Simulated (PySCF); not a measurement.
# Bi (quartet): basis, grid and Hamiltonian

Which parts of the numerical set-up matter for Bi (quartet)? Each run edits the base script.

Computed with PySCF 2.14.0. Level: method and basis as typed in the scripts.

3 further runs of the same task are left out: 2 for a known fault of the program, 1 that didn't finish.

## Step 1: The atom

Bi (quartet): 1 atom, charge 0, spin multiplicity 4.

## Step 2: The run that the others are compared with

input.py reads:

```python
from pyscf import gto, scf, mp

mol = gto.M(
    atom='Bi 0 0 0',
    basis='x2c-svpall',
    charge=0,
    spin=3,
    symmetry=True,
    verbose=4,
)
mf = scf.UHF(mol)
mf = mf.sfx2c1e()
mf.kernel()
mp.MP2(mf, frozen=34).kernel()
mf.dip_moment()
print('orbital energies (hartree):', [e[max(0, n-3):n+3].round(4) for e, n in zip(mf.mo_energy, mol.nelec)])
```

Run with:

```bash
python input.py
```

The log of this run is left out.

In short: E(SCF) = -21532.648512 Eh, 8 cycles, E(MP2) − E(SCF) = -0.29698 Eh, ⟨S²⟩ = 3.757.

The quartet is typed in the script; nothing here shows that it is the ground state.

## Step 3: Jorge-tzp-dkh

Variant 1 changes basis set: x2c-svpall → jorge-tzp-dkh.

input.py: that of step 2 with these lines changed.

```diff
@@ -4,3 +4,3 @@
     atom='Bi 0 0 0',
-    basis='x2c-svpall',
+    basis='jorge-tzp-dkh',
     charge=0,
```

Run with:

```bash
python input.py
```

Standard output (excerpt; [...] marks lines left out):

```text
[lines on the frontier levels of each cycle are left out]
PySCF version 2.14.0

[INPUT] verbose = 4
[INPUT] num. atoms = 1
[INPUT] num. electrons = 83
[INPUT] charge = 0
[INPUT] spin (= nelec alpha-beta = 2S) = 3
[INPUT] symmetry True subgroup None
[INPUT] Mole.unit = angstrom
[INPUT] Symbol           X                Y                Z      unit          X                Y                Z       unit  Magmom
[INPUT]  1 Bi     0.000000000000   0.000000000000   0.000000000000 AA    0.000000000000   0.000000000000   0.000000000000 Bohr   0.0

nuclear repulsion = 0
point group symmetry = SO3
symmetry origin: [0. 0. 0.]
symmetry axis x: [1. 0. 0.]
symmetry axis y: [0. 1. 0.]
symmetry axis z: [0. 0. 1.]
num. orbitals of irrep s+0 = 9
num. orbitals of irrep p-1 = 8
num. orbitals of irrep p+0 = 8
num. orbitals of irrep p+1 = 8
num. orbitals of irrep d-2 = 5
num. orbitals of irrep d-1 = 5
num. orbitals of irrep d+0 = 5
num. orbitals of irrep d+1 = 5
num. orbitals of irrep d+2 = 5
num. orbitals of irrep f-3 = 3
num. orbitals of irrep f-2 = 3
num. orbitals of irrep f-1 = 3
num. orbitals of irrep f+0 = 3
num. orbitals of irrep f+1 = 3
num. orbitals of irrep f+2 = 3
num. orbitals of irrep f+3 = 3
num. orbitals of irrep g-4 = 1
num. orbitals of irrep g-3 = 1
num. orbitals of irrep g-2 = 1
num. orbitals of irrep g-1 = 1
num. orbitals of irrep g+0 = 1
num. orbitals of irrep g+1 = 1
num. orbitals of irrep g+2 = 1
num. orbitals of irrep g+3 = 1
num. orbitals of irrep g+4 = 1
number of shells = 26
number of NR pGTOs = 172
number of NR cGTOs = 88
basis = jorge-tzp-dkh
ecp = {}

******** <class 'pyscf.x2c.sfx2c1e.sfX2C1eSymAdaptedUHF'> ********
method = sfX2C1eSymAdaptedUHF
initial guess = minao
damping factor = 0
level_shift factor = 0
DIIS = <class 'pyscf.scf.diis.CDIIS'>
diis_start_cycle = 1
diis_space = 8
diis_damp = 0
SCF conv_tol = 1e-09
SCF conv_tol_grad = None
SCF max_cycles = 50
direct_scf = True
direct_scf_tol = 1e-13
number electrons alpha = 43  beta = 40

******** <class 'pyscf.x2c.sfx2c1e.SpinFreeX2CHelper'> ********
approx = 1e
xuncontract = 1
Freeze 0 electrons in irreps []
    83 free electrons in irreps s+0 p-1 p+0 p+1 d-2 d-1 d+0 d+1 d+2 f-3 f-2 f-1 f+0 f+1 f+2 f+3 g-4 g-3 g-2 g-1 g+0 g+1 g+2 g+3 g+4
Set gradient conv threshold to 3.16228e-05
init E= -21515.1443559174

cycle= 1 E= -21520.3801825389  delta_E= -5.24  |g|= 0.275  |ddm|= 1.04
cycle= 2 E= -21520.3878985272  delta_E= -0.00772  |g|= 0.139  |ddm|= 0.408
cycle= 3 E= -21520.3892433525  delta_E= -0.00134  |g|= 0.0282  |ddm|= 0.0914
cycle= 4 E= -21520.3894110479  delta_E= -0.000168  |g|= 0.00349  |ddm|= 0.0543
cycle= 5 E= -21520.3894243954  delta_E= -1.33e-05  |g|= 0.000555  |ddm|= 0.0194
cycle= 6 E= -21520.3894247015  delta_E= -3.06e-07  |g|= 0.000182  |ddm|= 0.004
cycle= 7 E= -21520.3894247281  delta_E= -2.66e-08  |g|= 2.69e-05  |ddm|= 0.00129
cycle= 8 E= -21520.3894247287  delta_E= -5.78e-10  |g|= 1.82e-06  |ddm|= 0.000216
Extra cycle  E= -21520.3894247287  delta_E= 1.09e-11  |g|= 8.12e-07  |ddm|= 7.63e-06
converged SCF energy = -21520.3894247287  <S^2> = 3.7532266  2S+1 = 4.001613

******** <class 'pyscf.mp.ump2.UMP2'> ********
nocc = (np.int64(9), np.int64(6)), nmo = (54, 54)
frozen orbitals 34
E(UMP2) = -21520.8165080582  E_corr = -0.427083329536644
E(SCS-UMP2) = -21520.7625225959  E_corr = -0.373097867224568
E_corr(same-spin) = -0.160848609483928
E_corr(oppo-spin) = -0.266234720052715
Dipole moment(X, Y, Z, Debye): -0.00000, -0.00000,  0.00000
orbital energies (hartree): [array([-0.3154, -0.3154, -0.3154,  0.2434,  0.3104,  0.3104]), array([-1.3001, -1.3001, -0.5507,  0.0372,  0.0372,  0.0372])]
```

It took 2.8 s on 1 thread, shared host.

This run: E(SCF) = -21520.389425 Eh, 8 cycles, E(MP2) − E(SCF) = -0.42708 Eh, ⟨S²⟩ = 3.753.

## Step 4: Jorge-dzp-dkh

Variant 2 changes basis set: x2c-svpall → jorge-dzp-dkh.

input.py: that of step 2 with these lines changed.

```diff
@@ -4,3 +4,3 @@
     atom='Bi 0 0 0',
-    basis='x2c-svpall',
+    basis='jorge-dzp-dkh',
     charge=0,
```

Run with:

```bash
python input.py
```

Standard output (excerpt; [...] marks lines left out):

```text
[lines on the frontier levels of each cycle are left out]
[... 18 set-up lines left out, the same as in an earlier log ...]
num. orbitals of irrep s+0 = 8
num. orbitals of irrep p-1 = 7
num. orbitals of irrep p+0 = 7
num. orbitals of irrep p+1 = 7
num. orbitals of irrep d-2 = 4
num. orbitals of irrep d-1 = 4
num. orbitals of irrep d+0 = 4
num. orbitals of irrep d+1 = 4
num. orbitals of irrep d+2 = 4
num. orbitals of irrep f-3 = 2
num. orbitals of irrep f-2 = 2
num. orbitals of irrep f-1 = 2
num. orbitals of irrep f+0 = 2
num. orbitals of irrep f+1 = 2
num. orbitals of irrep f+2 = 2
num. orbitals of irrep f+3 = 2
number of shells = 21
number of NR pGTOs = 147
number of NR cGTOs = 63
basis = jorge-dzp-dkh
[... 22 set-up lines left out, the same as in an earlier log ...]
    83 free electrons in irreps s+0 p-1 p+0 p+1 d-2 d-1 d+0 d+1 d+2 f-3 f-2 f-1 f+0 f+1 f+2 f+3
[... 1 set-up line left out, the same as in an earlier log ...]
init E= -21257.743831299

cycle= 1 E= -21345.9606668783  delta_E= -88.2  |g|= 2.02  |ddm|= 14.2
cycle= 2 E= -21346.075715979  delta_E= -0.115  |g|= 0.363  |ddm|= 2.06
cycle= 3 E= -21346.0884535931  delta_E= -0.0127  |g|= 0.0546  |ddm|= 0.267
cycle= 4 E= -21346.0888696651  delta_E= -0.000416  |g|= 0.00335  |ddm|= 0.0957
cycle= 5 E= -21346.0888812337  delta_E= -1.16e-05  |g|= 0.000715  |ddm|= 0.0225
cycle= 6 E= -21346.0888820697  delta_E= -8.36e-07  |g|= 0.000162  |ddm|= 0.0065
cycle= 7 E= -21346.088882118  delta_E= -4.83e-08  |g|= 1.5e-05  |ddm|= 0.0019
cycle= 8 E= -21346.0888821183  delta_E= -2.84e-10  |g|= 1.09e-06  |ddm|= 0.000161
Extra cycle  E= -21346.0888821183  delta_E= -7.28e-12  |g|= 2.68e-07  |ddm|= 4.48e-06
converged SCF energy = -21346.0888821183  <S^2> = 3.7508897  2S+1 = 4.0004448

******** <class 'pyscf.mp.ump2.UMP2'> ********
nocc = (np.int64(9), np.int64(6)), nmo = (29, 29)
frozen orbitals 34
E(UMP2) = -21346.3916909385  E_corr = -0.302808820232672
E(SCS-UMP2) = -21346.3519342699  E_corr = -0.263052151624453
E_corr(same-spin) = -0.115752037678562
E_corr(oppo-spin) = -0.18705678255411
Dipole moment(X, Y, Z, Debye): -0.00000,  0.00000,  0.00000
orbital energies (hartree): [array([-0.3434, -0.3434, -0.3434,  0.3506,  0.3506,  0.3506]), array([-1.2885, -1.2885, -0.4162,  0.0234,  0.0234,  0.0234])]
```

It took 1.6 s on 1 thread, shared host.

This run: E(SCF) = -21346.088882 Eh, 8 cycles, E(MP2) − E(SCF) = -0.30281 Eh, ⟨S²⟩ = 3.751.

## Step 5: Crenbl (core potential on, X2C off)

Variant 3 changes basis set: x2c-svpall → crenbl; core potential: off → on; spin-free X2C: on → off; frozen orbitals: 34 → none. The core potential changes with it: totals don't compare.

input.py: that of step 2 with these lines changed.

```diff
@@ -4,3 +4,4 @@
     atom='Bi 0 0 0',
-    basis='x2c-svpall',
+    basis='crenbl',
+    ecp={'Bi': 'crenbl'},
     charge=0,
@@ -11,5 +12,4 @@
 mf = scf.UHF(mol)
-mf = mf.sfx2c1e()
 mf.kernel()
-mp.MP2(mf, frozen=34).kernel()
+mp.MP2(mf).kernel()
 mf.dip_moment()
```

Run with:

```bash
python input.py
```

Standard output (excerpt; [...] marks lines left out):

```text
[lines on the frontier levels of each cycle are left out]
[... 4 set-up lines left out, the same as in an earlier log ...]
[INPUT] num. electrons = 15
[... 13 set-up lines left out, the same as in an earlier log ...]
num. orbitals of irrep s+0 = 3
num. orbitals of irrep p-1 = 3
num. orbitals of irrep p+0 = 3
num. orbitals of irrep p+1 = 3
[... 5 set-up lines left out, the same as in an earlier log ...]
number of shells = 10
number of NR pGTOs = 32
number of NR cGTOs = 32
basis = crenbl
ecp = {'Bi': 'crenbl'}
[... 1 set-up line left out, the same as in an earlier log ...]
******** <class 'pyscf.scf.uhf_symm.SymAdaptedUHF'> ********
method = SymAdaptedUHF
[... 12 set-up lines left out, the same as in an earlier log ...]
number electrons alpha = 9  beta = 6
[... 1 set-up line left out, the same as in an earlier log ...]
    15 free electrons in irreps s+0 p-1 p+0 p+1 d-2 d-1 d+0 d+1 d+2
[... 1 set-up line left out, the same as in an earlier log ...]
init E= -64.9193520858609

cycle= 1 E= -70.2149063022109  delta_E= -5.3  |g|= 0.839  |ddm|= 1.88
cycle= 2 E= -70.4424206500597  delta_E= -0.228  |g|= 0.306  |ddm|=  1.8
cycle= 3 E= -70.4674422731248  delta_E= -0.025  |g|= 0.0152  |ddm|= 0.32
cycle= 4 E= -70.4677158888258  delta_E= -0.000274  |g|= 0.00347  |ddm|= 0.0783
cycle= 5 E= -70.4677334322438  delta_E= -1.75e-05  |g|= 0.000639  |ddm|= 0.0283
cycle= 6 E= -70.4677338674877  delta_E= -4.35e-07  |g|= 0.000124  |ddm|= 0.0042
cycle= 7 E= -70.4677338801662  delta_E= -1.27e-08  |g|= 8.04e-06  |ddm|= 0.000733
cycle= 8 E= -70.4677338802245  delta_E= -5.83e-11  |g|= 5.29e-07  |ddm|= 3.3e-05
Extra cycle  E= -70.4677338802247  delta_E= -2.27e-13  |g|= 1.34e-07  |ddm|= 1.23e-06
converged SCF energy = -70.4677338802247  <S^2> = 3.758065  2S+1 = 4.0040305

******** <class 'pyscf.mp.ump2.UMP2'> ********
nocc = (np.int64(9), np.int64(6)), nmo = (32, 32)
E(UMP2) = -70.6391979239427  E_corr = -0.17146404371799
E(SCS-UMP2) = -70.6273196280845  E_corr = -0.159585747859772
E_corr(same-spin) = -0.0532743514636335
E_corr(oppo-spin) = -0.118189692254356
Dipole moment(X, Y, Z, Debye):  0.00000,  0.00000,  0.00000
orbital energies (hartree): [array([-0.3213, -0.3213, -0.3213,  0.1599,  0.1599,  0.1599]), array([-1.2883, -1.2883, -0.5667,  0.0415,  0.0415,  0.0415])]
```

It took 0.65 s on 1 thread, shared host.

Result: E(SCF) = -70.467734 Eh, 8 cycles, E(MP2) − E(SCF) = -0.17146 Eh, ⟨S²⟩ = 3.758.

## Step 6: Lanl2dz (core potential on, X2C off)

Variant 4 changes basis set: x2c-svpall → lanl2dz; core potential: off → on; spin-free X2C: on → off; frozen orbitals: 34 → none. The core potential changes with it: totals don't compare.

input.py: that of step 2 with these lines changed.

```diff
@@ -4,3 +4,4 @@
     atom='Bi 0 0 0',
-    basis='x2c-svpall',
+    basis='lanl2dz',
+    ecp={'Bi': 'lanl2dz'},
     charge=0,
@@ -11,5 +12,4 @@
 mf = scf.UHF(mol)
-mf = mf.sfx2c1e()
 mf.kernel()
-mp.MP2(mf, frozen=34).kernel()
+mp.MP2(mf).kernel()
 mf.dip_moment()
```

Run with:

```bash
python input.py
```

Standard output (excerpt; [...] marks lines left out):

```text
[lines on the frontier levels of each cycle are left out]
[... 4 set-up lines left out, the same as in an earlier log ...]
[INPUT] num. electrons = 5
[... 13 set-up lines left out, the same as in an earlier log ...]
num. orbitals of irrep s+0 = 2
num. orbitals of irrep p-1 = 2
num. orbitals of irrep p+0 = 2
num. orbitals of irrep p+1 = 2
number of shells = 4
number of NR pGTOs = 12
number of NR cGTOs = 8
basis = lanl2dz
ecp = {'Bi': 'lanl2dz'}
[... 15 set-up lines left out, the same as in an earlier log ...]
number electrons alpha = 4  beta = 1
[... 1 set-up line left out, the same as in an earlier log ...]
    5 free electrons in irreps s+0 p-1 p+0 p+1
[... 1 set-up line left out, the same as in an earlier log ...]
init E= -2.77811062684144

cycle= 1 E= -5.29014318113367  delta_E= -2.51  |g|= 0.173  |ddm|= 1.98
cycle= 2 E= -5.30776028100335  delta_E= -0.0176  |g|= 0.0242  |ddm|= 0.279
cycle= 3 E= -5.3085616620265  delta_E= -0.000801  |g|= 0.0032  |ddm|= 0.0689
cycle= 4 E= -5.30857715498036  delta_E= -1.55e-05  |g|= 6.91e-06  |ddm|= 0.0111
cycle= 5 E= -5.30857715504765  delta_E= -6.73e-11  |g|= 2.8e-07  |ddm|= 2.35e-05
Extra cycle  E= -5.30857715504768  delta_E= -3.64e-14  |g|= 3.31e-08  |ddm|= 3.87e-07
converged SCF energy = -5.30857715504768  <S^2> = 3.7500001  2S+1 = 4.0000001

******** <class 'pyscf.mp.ump2.UMP2'> ********
nocc = (np.int64(4), np.int64(1)), nmo = (8, 8)
E(UMP2) = -5.31299040419077  E_corr = -0.00441324914308913
E(SCS-UMP2) = -5.31302828608072  E_corr = -0.00445113103303134
E_corr(same-spin) = -0.000974732236933401
E_corr(oppo-spin) = -0.00343851690615573
Dipole moment(X, Y, Z, Debye):  0.00000,  0.00000,  0.00000
orbital energies (hartree): [array([-0.3145, -0.3145, -0.3145,  0.3895,  0.3895,  0.3895]), array([-0.5665,  0.0406,  0.0406,  0.0406])]
```

Wall time 0.6 s (1 thread, shared host).

Result: E(SCF) = -5.308577 Eh, 5 cycles, E(MP2) − E(SCF) = -0.00441 Eh, ⟨S²⟩ = 3.750.

## Step 7: All runs together

| run | E(SCF) (hartree) | from base (eV) | cycles | gap, α spin (eV) | functions | after the SCF |
| --- | --- | --- | --- | --- | --- | --- |
| base | -21532.648512 | 0 | 8 | 17.70 | 62 | MP2 correlation -8.081 eV, core frozen |
| jorge-tzp-dkh | -21520.389425 | +333.5867 | 8 | 15.21 | 88 | MP2 correlation -11.622 eV, core frozen |
| jorge-dzp-dkh | -21346.088882 | +5076.5461 | 8 | 18.88 | 63 | MP2 correlation -8.240 eV, core frozen |
| crenbl (core potential on, X2C off) | -70.467734 | not comparable | 8 | 13.09 | 32 | MP2 correlation -4.666 eV |
| lanl2dz (core potential on, X2C off) | -5.308577 | not comparable | 5 | 19.16 | 8 | MP2 correlation -0.120 eV |

Wall time on 1 thread, shared host, start-up included: base 3.3 s; jorge-tzp-dkh 2.8 s; jorge-dzp-dkh 1.6 s; crenbl (core potential on, X2C off) 0.65 s; lanl2dz (core potential on, X2C off) 0.6 s.

In words: Of the runs whose energies can be compared, “jorge-dzp-dkh” moves the SCF energy most (+5076.546 eV). jorge-tzp-dkh (88 functions) gives an energy 333.59 eV higher than x2c-svpall (62); size alone doesn't order basis sets of different families. jorge-dzp-dkh (63 functions) gives an energy 5076.55 eV higher than x2c-svpall (62); size alone doesn't order basis sets of different families.
